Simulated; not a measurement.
# LuAlP2: the cost of one run

Method: DFT, plane waves, PAW, no spin polarisation.

### Step 1. Starting point

The cell holds 4 atoms (AlLuP2): a = 6.461 Å, b = 6.461 Å, c = 6.461 Å, α = 33.76°, β = 33.76°, γ = 33.76°.

Structure file:

```cif
data_structure
_symmetry_space_group_name_H-M 'P 1'
_symmetry_Int_Tables_number 1
_cell_length_a 6.4609
_cell_length_b 6.4609
_cell_length_c 6.4609
_cell_angle_alpha 33.764
_cell_angle_beta 33.764
_cell_angle_gamma 33.764
_cell_volume 74.23
loop_
_atom_site_label
_atom_site_type_symbol
_atom_site_fract_x
_atom_site_fract_y
_atom_site_fract_z
_atom_site_occupancy
Al1 Al 0.00000 0.00000 0.00000 1
Lu1 Lu 0.50000 0.50000 0.50000 1
P1 P 0.25887 0.25887 0.25887 1
P2 P 0.74113 0.74113 0.74113 1
```

### Step 2. Run 1: PBE

Input file input.yaml:

```yaml
crystal:
  lattice:
    - [1.876271363, 1.0832657765, 6.0868319722]
    - [-1.876271363, 1.0832657765, 6.0868319722]
    - [0.0, -2.166531553, 6.0868319722]
  atoms:
    - { symbol: Al, position: [1.0, 0.0, 0.0] }
    - { symbol: Lu, position: [0.5, 0.5, 0.5] }
    - { symbol: P, position: [0.258871408, 0.258871408, 0.258871408] }
    - { symbol: P, position: [0.741128592, 0.741128592, 0.741128592] }
kpoints:
  mp_grid: { grid: [4, 4, 4] }
hamiltonian:
  xc: pbe
scf:
  occupations: { method: fermi_dirac, width: 0.086 }
md:
  ensemble: nvt_nose_hoover
  temperature: 1000
  timestep: 3.0
  n_steps: 40
  initial_velocities: maxwell_boltzmann
  seed: 5857
```

Launch:

```
> dft run input.yaml --threads 4 --pin off --max-ram 3686MiB --backend cpu --events-out ev --progress --plain --runs-dir out
```

**Question.** How long does this run take on 4 threads of Arm Neoverse N1, shared host, and how much memory does it need?

About 89 s, with a peak of 0.52 GiB.
